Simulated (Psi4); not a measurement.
# SbH2Cl (SMILES [Cl][SbH2]): B2PLYP/def2-TZVP (density fitting, core potential, density fitting for correlation, sweep point 6)

What is the vertical electron affinity of SbH2Cl at B2PLYP/def2-TZVP (density fitting, core potential, density fitting for correlation, sweep point 6)? 

The results are computed with Psi4 1.11.

4 further runs of the same task are left out: 4 set aside as unsound or not needed.

**1. The molecule**

SbH2Cl: 4 atoms, total charge 0, spin state singlet. As SMILES, `[Cl][SbH2]`. The coordinates come from a PBE0-D4/def2-TZVP relaxation.

Bond lengths: Cl1–Sb2 2.356 Å, Sb2–H3 1.712 Å, Sb2–H4 1.713 Å. Angles: Cl1–Sb2–H3 94.4°, Cl1–Sb2–H4 94.4°, H3–Sb2–H4 90.3°.

**2. The energy at B2PLYP/def2-TZVP (density fitting, core potential, density fitting for correlation, sweep point 6)**

The input, calc.in:

```
memory 1.6 GB

molecule {
  0 1
  Cl    -1.784500     0.288700    -0.631500
  Sb     0.502100    -0.275300    -0.577600
  H      0.379700    -1.183700     0.868900
  H      0.958300     1.110000     0.319900
  symmetry c1
}

set {
  reference            rks
  puream               true
  scf_type             df
  num_frozen_docc      9
  dft_radial_points    99
  dft_spherical_points 590
}

E, wfn = energy("b2plyp/def2-TZVP", return_wfn=True)
```

Run with:

```
$ psi4 calc.in calc.out -n 1
```

calc.out:

```text
[...]
    !!!  WARNING: ECP capability is in beta. Please check occupations closely.  !!!
[...]
  Running in c1 symmetry.
[...]
  Nuclear repulsion =  108.227119676267151
[...]
  Multiplicity = 1
[...]
  Nalpha       = 21
  Nbeta        = 21
[...]
    Number of basis functions: 99
[...]
   @DF-RKS iter   1:  -700.99868744690468   -1.56627e+00   6.51679e-03 DIIS/ADIIS
[...]
   @DF-RKS iter   8:  -701.16977126804909   -1.31690e-08   2.49037e-07 DIIS
[...]
    Orbital Energies [Eh]
    ---------------------
    Doubly Occupied:
       1A   -102.888874     2A     -9.894810     3A     -7.533184
       4A     -7.529227     5A     -7.529016     6A     -6.083884
       7A     -4.248764     8A     -4.244131     9A     -4.239777
      10A     -1.471459    11A     -1.468569    12A     -1.464257
      13A     -1.462307    14A     -1.458717    15A     -0.915215
      16A     -0.654122    17A     -0.428147    18A     -0.425458
      19A     -0.388092    20A     -0.361323    21A     -0.316046
[...]
  @DF-RKS Final Energy:  -701.16977126804909
   => Energetics <=
    Nuclear Repulsion Energy =            108.2271196762671508
    One-Electron Energy =               -1272.3568333460134454
    Two-Electron Energy =                 486.1122551053253460
    DFT Exchange-Correlation Energy =     -23.1523127036281480
    Empirical Dispersion Energy =           0.0000000000000000
    VV10 Nonlocal Energy =                  0.0000000000000000
    Total Energy =                       -701.1697712680489758
[...]
 Multipole Moments:
 ------------------------------------------------------------------------------------
     Multipole            Electronic (a.u.)      Nuclear  (a.u.)        Total (a.u.)
 ------------------------------------------------------------------------------------
 L = 1.  Multiply by 2.5417464519 to convert [e a0] to [Debye]
 Dipole X            :         33.7757283          -32.8013427            0.9743856
 Dipole Y            :         -9.1211315            8.8640745           -0.2570570
 Dipole Z            :         -2.5046783            2.4579182           -0.0467601
 Magnitude           :                                                    1.0088073
[...]
```

Run time: 5.1 s. Hardware: 1 thread of Intel Xeon 6975P-C (Granite Rapids), shared host; peak memory 0.76 GiB.

**3. The doublet anion**

The input, clh2sb.inp:

```
memory 1600 mb

molecule system {
  -1 2
  Cl    -1.784500     0.288700    -0.631500
  Sb     0.502100    -0.275300    -0.577600
  H      0.379700    -1.183700     0.868900
  H      0.958300     1.110000     0.319900
  symmetry c1
}

set globals {
  basis                def2-TZVP
  reference            uks
  puream               true
  scf_type             df
  num_frozen_docc      9
  dft_radial_points    99
  dft_spherical_points 590
  maxiter              150
}

e_tot = energy('b2plyp')
print_variables()
```

Run with:

```
$ psi4 -n 1 clh2sb.inp clh2sb.out
```

clh2sb.out:

```text
[...]
    !!!  WARNING: ECP capability is in beta. Please check occupations closely.  !!!
[...]
  Running in c1 symmetry.
[...]
  Nuclear repulsion =  108.227119676267151
[...]
  Multiplicity = 2
[...]
  Nalpha       = 22
  Nbeta        = 21
[...]
    Number of basis functions: 99
[...]
   @DF-UKS iter   1:  -700.81467674438011   -1.38226e+00   8.20402e-03 ADIIS/DIIS
[...]
   @DF-UKS iter   9:  -701.15452038743388   -1.03084e-07   7.26342e-07 DIIS
[...]
   @S^2 Observed:                7.547186720E-01
[...]
    Orbital Energies [Eh]
    ---------------------
    Alpha Occupied:
       1A   -102.660470     2A     -9.669576     3A     -7.308329
       4A     -7.303738     5A     -7.303519     6A     -5.846322
       7A     -4.008989     8A     -4.007704     9A     -4.003672
      10A     -1.232878    11A     -1.230101    12A     -1.228019
      13A     -1.225787    14A     -1.224307    15A     -0.707830
      16A     -0.442291    17A     -0.229196    18A     -0.217871
      19A     -0.183110    20A     -0.154649    21A     -0.110017
      22A      0.051770
    Alpha Virtual:
      23A      0.208593    24A      0.234830    25A      0.303835
[...]
  @DF-UKS Final Energy:  -701.15452038743388
   => Energetics <=
    Nuclear Repulsion Energy =            108.2271196762671508
    One-Electron Energy =               -1281.8342078887162643
    Two-Electron Energy =                 495.7202353806894166
    DFT Exchange-Correlation Energy =     -23.2676675556741479
    Empirical Dispersion Energy =           0.0000000000000000
    VV10 Nonlocal Energy =                  0.0000000000000000
    Total Energy =                       -701.1545203874337631
[...]
 Multipole Moments:
 ------------------------------------------------------------------------------------
     Multipole            Electronic (a.u.)      Nuclear  (a.u.)        Total (a.u.)
 ------------------------------------------------------------------------------------
 L = 1.  Multiply by 2.5417464519 to convert [e a0] to [Debye]
 Dipole X            :         33.2830327          -32.8013427            0.4816901
 Dipole Y            :         -9.0423256            8.8640745           -0.1782511
 Dipole Z            :         -2.6946633            2.4579182           -0.2367450
 Magnitude           :                                                    0.5655502
[...]
```

Wall time 8.1 s (1 thread of Intel Xeon 6975P-C (Granite Rapids), shared host); peak memory 0.76 GiB.

**4. What came out**

At B2PLYP/def2-TZVP (density fitting, core potential, density fitting for correlation, sweep point 6), 9 core orbitals frozen:

| quantity | value |
| --- | --- |
| singlet SbH2Cl: total energy | -701.34201 Eh |
| singlet SbH2Cl: HOMO energy (SCF part's orbitals) | -8.60 eV |
| singlet SbH2Cl: LUMO energy (SCF part's orbitals) | -0.57 eV |
| singlet SbH2Cl: HOMO–LUMO gap (SCF part's orbitals) | 8.03 eV |
| doublet anion: total energy | -701.33289 Eh |
| doublet anion: HOMO energy (SCF part's orbitals) (highest over α and β) | 1.41 eV |
| doublet anion: LUMO energy (SCF part's orbitals) (lowest over α and β) | 5.32 eV |
| doublet anion: ⟨S²⟩ | 0.755 |
| vertical electron affinity (to the doublet anion) | -0.248 eV |

The anion lies 0.25 eV (5.7 kcal/mol) above the neutral: the electron isn't bound at this level, and such a value depends on the basis. Without diffuse functions anions come out too high. The HOMO (doublet anion) lies at positive energy, 1.41 eV; only total energies tell whether the electron is bound.
